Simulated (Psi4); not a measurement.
**AgF (SMILES [F][Ag]) at wB97X/def2-TZVP (core potential)**

Aim: the vertical singlet–triplet gap of AgF at wB97X/def2-TZVP (core potential), from 2 runs. 

Program for the calculation: Psi4 1.11.

### 1 Starting point

AgF has 2 atoms, charge 0, and is taken as a singlet. SMILES: `[F][Ag]`. Geometry: relaxed at PBE0-D4/def2-TZVP.

Bond lengths: F1–Ag2 1.986 Å.

### 2 A single-point energy at wB97X/def2-TZVP (core potential)

The input, agf.py:

```python
import psi4

psi4.set_memory('1600 MB')
psi4.set_num_threads(1)
psi4.set_output_file('psi4.out', False)

mol = psi4.geometry("""
0 1
F
Ag 1 1.986333
units angstrom
symmetry c1
""")

psi4.set_options({
    'basis': 'def2-TZVP',
    'puream': True,
    'e_convergence': 1e-09,
    'd_convergence': 1e-08,
    'scf_type': 'pk',
    'dft_radial_points': 99,
    'dft_spherical_points': 590,
})

result, w = psi4.energy('wb97x', return_wfn=True)
psi4.oeprop(w, 'QUADRUPOLE', 'WIBERG_LOWDIN_INDICES', 'DIPOLE')
print(f'total energy {result:.8f} hartree = {result * 27.211386:.5f} eV')
```

Command:

```
$ python agf.py
```

psi4.out:

```text
[...]
    !!!  WARNING: ECP capability is in beta. Please check occupations closely.  !!!
[...]
  Running in c1 symmetry.
[...]
  Nuclear repulsion =   45.555958152318873
[...]
  Multiplicity = 1
[...]
  Nalpha       = 14
  Nbeta        = 14
[...]
    Number of basis functions: 71
[...]
   @RKS iter   1:  -246.69741763733111   -5.19192e-01   9.20065e-03 ADIIS/DIIS
[...]
   @RKS iter  12:  -246.86285813832308   -3.01839e-11   9.19197e-09 DIIS
[...]
    Orbital Energies [Eh]
    ---------------------
    Doubly Occupied:
       1A    -24.600546     2A     -3.866815     3A     -2.467313
       4A     -2.467313     5A     -2.467234     6A     -1.141682
       7A     -0.502783     8A     -0.481563     9A     -0.481563
      10A     -0.466341    11A     -0.466341    12A     -0.386646
      13A     -0.386646    14A     -0.382658
[...]
  @RKS Final Energy:  -246.86285813832308
   => Energetics <=
    Nuclear Repulsion Energy =             45.5559581523188726
    One-Electron Energy =                -492.5402708174062809
    Two-Electron Energy =                 217.3320442264320036
    DFT Exchange-Correlation Energy =     -17.2105896996676435
    Empirical Dispersion Energy =           0.0000000000000000
    VV10 Nonlocal Energy =                  0.0000000000000000
    Total Energy =                       -246.8628581383230767
[...]
 Multipole Moments:
 ------------------------------------------------------------------------------------
     Multipole            Electronic (a.u.)      Nuclear  (a.u.)        Total (a.u.)
 ------------------------------------------------------------------------------------
 L = 1.  Multiply by 2.5417464519 to convert [e a0] to [Debye]
 Dipole X            :          0.0000000            0.0000000            0.0000000
 Dipole Y            :          0.0000000            0.0000000            0.0000000
 Dipole Z            :         20.3205372          -17.9231728            2.3973643
 Magnitude           :                                                    2.3973643
 L = 2.  Multiply by 1.3450342976 to convert [e a0^2] to [Debye ang]
 Quadrupole XX       :        -16.8879502            0.0000000          -16.8879502
 Quadrupole XY       :          0.0000000            0.0000000            0.0000000
[...]
```

Standard output:

```text
total energy -246.86285814 hartree = -6717.48052 eV
```

Run time: 8.1 s. Hardware: 1 thread of AMD EPYC 7R43 (Zen 3), shared host; peak memory 0.46 GiB.

### 3 The triplet, same level

The input, input.inp:

```
memory 1600 mb

molecule {
  0 3
  F      0.860000    -0.334300     0.425600
  Ag    -0.830500     0.274100    -0.421500
  symmetry c1
  no_reorient
  no_com
}

set {
  reference uks
  puream true
  e_convergence 1e-09
  d_convergence 1e-08
  scf_type pk
  dft_radial_points 99
  dft_spherical_points 590
  maxiter 100
}

E = energy("wb97x/def2-TZVP")
```

Command:

```
$ psi4 -n 1 input.inp input.out
```

input.out:

```text
[...]
    !!!  WARNING: ECP capability is in beta. Please check occupations closely.  !!!
[...]
  Running in c1 symmetry.
[...]
  Nuclear repulsion =   45.555955651914481
[...]
  Multiplicity = 3
[...]
  Nalpha       = 15
  Nbeta        = 13
[...]
    Number of basis functions: 71
[...]
   @UKS iter   1:  -246.58072400800836   -3.87071e-01   9.40112e-03 DIIS/ADIIS
[...]
   @UKS iter  20:  -246.74989268804643   -1.70530e-13   3.10568e-09 DIIS
[...]
   @S^2 Observed:                2.004628700E+00
[...]
    Orbital Energies [Eh]
    ---------------------
    Alpha Occupied:
       1A    -24.721579     2A     -3.956882     3A     -2.573833
       4A     -2.544545     5A     -2.544545     6A     -1.264799
       7A     -0.624531     8A     -0.560301     9A     -0.560301
      10A     -0.531078    11A     -0.531078    12A     -0.498060
      13A     -0.486159    14A     -0.486159    15A     -0.280983
    Alpha Virtual:
      16A      0.040869    17A      0.040869    18A      0.086472
      19A      0.142942    20A      0.240399    21A      0.240399
      22A      0.303186    23A      0.465900    24A      0.465900
      25A      0.493878    26A      0.493878    27A      0.524370
[...]
  @UKS Final Energy:  -246.74989268804643
   => Energetics <=
    Nuclear Repulsion Energy =             45.5559556519144806
    One-Electron Energy =                -490.3308938304210756
    Two-Electron Energy =                 215.1090681197693755
    DFT Exchange-Correlation Energy =     -17.0840226293092101
    Empirical Dispersion Energy =           0.0000000000000000
    VV10 Nonlocal Energy =                  0.0000000000000000
    Total Energy =                       -246.7498926880464296
[...]
 Multipole Moments:
 ------------------------------------------------------------------------------------
     Multipole            Electronic (a.u.)      Nuclear  (a.u.)        Total (a.u.)
 ------------------------------------------------------------------------------------
 L = 1.  Multiply by 2.5417464519 to convert [e a0] to [Debye]
 Dipole X            :         14.6782765          -15.1924532           -0.5141767
 Dipole Y            :         -3.9708371            4.1558857            0.1850486
 Dipole Z            :          7.6378137           -7.8954647           -0.2576510
 Magnitude           :                                                    0.6041562
[...]
```

It took 14 s on 1 thread of AMD EPYC 7R43 (Zen 3), shared host; peak memory 0.46 GiB.

### 4 Results

At wB97X/def2-TZVP (core potential):

```
                                        quantity          value
                           singlet: total energy  -246.86286 Eh
                          singlet: dipole moment         6.09 D
                            singlet: HOMO energy      -10.41 eV
                            singlet: LUMO energy       -1.18 eV
                          singlet: HOMO–LUMO gap        9.23 eV
                           triplet: total energy  -246.74989 Eh
                          triplet: dipole moment         1.54 D
     triplet: HOMO energy (highest over α and β)       -7.65 eV
      triplet: LUMO energy (lowest over α and β)       -4.32 eV
                                   triplet: ⟨S²⟩          2.005
vertical energy of the triplet above the singlet       3.074 eV
```

In words: At this shape the triplet lies 3.07 eV (71 kcal/mol) above the singlet.
